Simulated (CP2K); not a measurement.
**TaF5 (tantalum pentafluoride) at PM6**

What is the energy change on altering one bond length of TaF5 (tantalum pentafluoride) at PM6? 

The calculation is run with CP2K 2026.2.

3 further runs of the same task are left out: 2 that didn't finish, 1 set aside as unsound or not needed.

### Step 1. Starting point

The species is TaF5 (6 atoms), meant as a singlet with charge 0. As SMILES, `F[Ta](F)(F)(F)F`. The coordinates come from a PBE0-D4/def2-TZVP relaxation.

Bond lengths: F1–Ta2 1.876 Å, Ta2–F3 1.846 Å, Ta2–F4 1.846 Å, Ta2–F5 1.876 Å, Ta2–F6 1.846 Å. Angles: F1–Ta2–F3 90.0°, F1–Ta2–F4 90.0°, F1–Ta2–F5 180.0°, F1–Ta2–F6 90.0°, F3–Ta2–F4 120.0°, F3–Ta2–F5 90.0°, F3–Ta2–F6 120.0°, F4–Ta2–F5 90.0°, F4–Ta2–F6 120.0°, F5–Ta2–F6 90.0°.

### Step 2. The energy at PM6

The input, molecule.xyz:

```xyz
6

F     -1.030170    -1.289830     0.890600
Ta     0.000080    -0.000050     0.000020
F      1.542230    -0.861760     0.535750
F     -0.806180    -0.458120    -1.596180
F      1.030090     1.290020    -0.890420
F     -0.736030     1.319740     1.060250
```

The input, calc.inp:

```
&FORCE_EVAL
  METHOD QUICKSTEP
  &DFT
    ! Quickstep
    &QS
      METHOD PM6
      EPS_DEFAULT 1.0E-10
      &SE
        &COULOMB
          CUTOFF [angstrom] 50
          RC_RANGE [angstrom] 0
        &END COULOMB
        &EXCHANGE
          CUTOFF [angstrom] 50
          RC_RANGE [angstrom] 0
        &END EXCHANGE
      &END SE
    &END QS
    &POISSON
      PERIODIC NONE
      POISSON_SOLVER ANALYTIC
    &END POISSON
    ! self-consistent field
    &SCF
      SCF_GUESS ATOMIC
      EPS_SCF 1.0E-07
      MAX_SCF 80
      ADDED_MOS 4
      &DIAGONALIZATION
        ALGORITHM STANDARD
      &END DIAGONALIZATION
      &MIXING
        METHOD DIRECT_P_MIXING
        ALPHA 0.4
      &END MIXING
      &SMEAR ON
        METHOD FERMI_DIRAC
        ELECTRONIC_TEMPERATURE [K] 300
      &END SMEAR
    &END SCF
    &PRINT
      &MOMENTS
        PERIODIC F
        REFERENCE COM
        MAX_MOMENT 1
      &END MOMENTS
      &MO ON
        ENERGIES T
        OCCUPATION_NUMBERS T
        NDIGITS 6
        &EACH
          QS_SCF 0
        &END EACH
        ADD_LAST NUMERIC
      &END MO
      &HIRSHFELD OFF
      &END HIRSHFELD
    &END PRINT
  &END DFT
  &SUBSYS
    &CELL
      ABC 14.6 14.6 14.7
      PERIODIC NONE
    &END CELL
    &TOPOLOGY
      COORD_FILE_NAME molecule.xyz
      COORD_FILE_FORMAT XYZ
      &CENTER_COORDINATES
      &END CENTER_COORDINATES
    &END TOPOLOGY
  &END SUBSYS
&END FORCE_EVAL
&GLOBAL
  PROJECT calc
  RUN_TYPE ENERGY
  PRINT_LEVEL MEDIUM
&END GLOBAL
```

Command:

```bash
$ OMP_NUM_THREADS=1 cp2k.psmp -i calc.inp > calc.out 2>&1
```

The log of the run:

```text
CP2K| version string:                                       CP2K version 2026.2
[...]
 GLOBAL| Method name                                                        CP2K
[...]
 GLOBAL| Run type                                                         ENERGY
[...]
                             - Atoms:                                          6
[...]
                             - Spherical basis functions:                     29
[...]
 Number of electrons:                                                         40
[...]
     1 P_Mix/Diag. 0.40E+00    0.0     1.73597464       -87.2258038753 -8.72E+01
[...]
    18 DIIS/Diag.  0.33E-07    0.0     0.00000004       -91.6477481433 -8.53E-14
  *** SCF run converged in    18 steps ***
  Core-core repulsion energy [eV]:                           3303.36231885834923
  Core Hamiltonian energy [eV]:                             -4239.51243545105172
  Two-electron integral energy [eV]:                        -3115.42387544730627
  Electronic energy [eV]:                                   -5797.22437317470485
  Electronic entropic energy:                                  -0.00000000000000
  Fermi energy:                                                -0.11409639337529
  Total energy [eV]:                                        -2493.86205431635608
  Atomic reference energy [eV]:                              2475.60796763816734
  Heat of formation [kcal/mol]:                              -420.94927232173978
[...]
 SE_DIPOLE| Moment [Debye]         -0.00051854       0.00051360       0.00012164
 SE_DIPOLE| Derivative [a.u.]       0.00000000       0.00000000       0.00000000
 ENERGY| Total FORCE_EVAL ( QS ) energy [hartree]            -91.647748143300930
[...]
```

Wall time 0.28 s (1 thread of Arm Neoverse V1, shared host).

### Step 3. The distorted shape at the same level

The input, molecule.xyz:

```xyz
6

F     -0.385167    -0.923377     2.167551
Ta     0.645083     0.366403     1.276971
F      2.187233    -0.495307     1.812701
F     -0.806180    -0.458120    -1.596180
F      1.675093     1.656473     0.386531
F     -0.091027     1.686193     2.337201
```

The input, run.inp:

```
&GLOBAL
 PROJECT_NAME run
 RUN_TYPE ENERGY
 PRINT_LEVEL MEDIUM
&END GLOBAL

&FORCE_EVAL
 METHOD QUICKSTEP
 &DFT
  CHARGE 0
  MULTIPLICITY 1
  # Quickstep
  &QS
   METHOD PM6
   EPS_DEFAULT 1.0E-10
   &SE
    &COULOMB
     CUTOFF [angstrom] 50
     RC_RANGE [angstrom] 0
    &END COULOMB
    &EXCHANGE
     CUTOFF [angstrom] 50
     RC_RANGE [angstrom] 0
    &END EXCHANGE
   &END SE
  &END QS
  &POISSON
   PERIODIC NONE
   POISSON_SOLVER ANALYTIC
  &END POISSON
  &SCF
   SCF_GUESS ATOMIC
   EPS_SCF 1.0E-07
   MAX_SCF 80
   ADDED_MOS 4
   &DIAGONALIZATION
    ALGORITHM STANDARD
   &END DIAGONALIZATION
   &MIXING
    METHOD DIRECT_P_MIXING
    ALPHA 0.4
   &END MIXING
   &SMEAR ON
    METHOD FERMI_DIRAC
    ELECTRONIC_TEMPERATURE [K] 300
   &END SMEAR
  &END SCF
  # extra output
  &PRINT
   &MOMENTS
    PERIODIC F
    REFERENCE COM
    MAX_MOMENT 1
   &END MOMENTS
   &MO ON
    ENERGIES T
    OCCUPATION_NUMBERS T
    NDIGITS 6
    &EACH
     QS_SCF 0
    &END EACH
    ADD_LAST NUMERIC
   &END MO
   &HIRSHFELD OFF
   &END HIRSHFELD
  &END PRINT
 &END DFT
 # structure
 &SUBSYS
  # vacuum box
  &CELL
   ABC [angstrom] 15 14.6 15.9
   PERIODIC NONE
  &END CELL
  &TOPOLOGY
   COORD_FILE_NAME molecule.xyz
   COORD_FILE_FORMAT XYZ
   &CENTER_COORDINATES
   &END CENTER_COORDINATES
  &END TOPOLOGY
 &END SUBSYS
&END FORCE_EVAL
```

Command:

```bash
$ OMP_NUM_THREADS=1 cp2k.psmp -i run.inp > run.out 2>&1
```

The log of the run:

```text
CP2K| version string:                                       CP2K version 2026.2
[...]
 GLOBAL| Method name                                                        CP2K
[...]
 GLOBAL| Run type                                                         ENERGY
[...]
                             - Atoms:                                          6
[...]
                             - Spherical basis functions:                     29
[...]
 Number of electrons:                                                         40
[...]
     1 P_Mix/Diag. 0.40E+00    0.0     1.79008286       -87.3785480453 -8.74E+01
[...]
    30 DIIS/Diag.  0.41E-07    0.0     0.00000005       -91.4353901299 -4.26E-14
  *** SCF run converged in    30 steps ***
  Core-core repulsion energy [eV]:                           2981.79032309617151
  Core Hamiltonian energy [eV]:                             -4230.03178242335525
  Two-electron integral energy [eV]:                        -2479.68407914493446
  Electronic energy [eV]:                                   -5469.87382199582225
  Electronic entropic energy:                                  -0.00000000000000
  Fermi energy:                                                -0.18602328175336
  Total energy [eV]:                                        -2488.08349889965120
  Atomic reference energy [eV]:                              2475.60796763816734
  Heat of formation [kcal/mol]:                              -287.69260817763035
[...]
 SE_DIPOLE| Moment [Debye]         -3.48805015      -1.98104568      -6.90456213
 SE_DIPOLE| Derivative [a.u.]       0.00000000       0.00000000       0.00000000
 ENERGY| Total FORCE_EVAL ( QS ) energy [hartree]            -91.435390129935399
[...]
```

Wall time 0.3 s (1 thread of Arm Neoverse V1, shared host).

### Step 4. Outcome

Level: PM6.

| quantity | value |
| --- | --- |
| first shape: total energy | -91.64775 Eh |
| first shape: dipole moment | 0.00 D |
| first shape: HOMO energy | -12.41 eV |
| first shape: LUMO energy | -2.23 eV |
| first shape: HOMO–LUMO gap | 10.19 eV |
| first shape: heat of formation | -420.9 kcal/mol |
| distorted shape: total energy | -91.43539 Eh |
| distorted shape: dipole moment | 7.99 D |
| distorted shape: HOMO energy | -8.55 eV |
| distorted shape: LUMO energy | -4.18 eV |
| distorted shape: HOMO–LUMO gap | 4.36 eV |
| distorted shape: heat of formation | -287.7 kcal/mol |
| energy change with the Ta2–F4 bond stretched from 1.846 to 3.323 Å | 5.779 eV |

One bond (distorted shape) is far stretched, which a spin-restricted single reference describes badly. With the Ta2–F4 bond stretched from 1.846 to 3.323 Å the energy rises by 5.78 eV (133 kcal/mol). The first shape isn't relaxed at this level, so the change isn't measured from a minimum. A restricted reference can't describe the breaking bond well at this length.
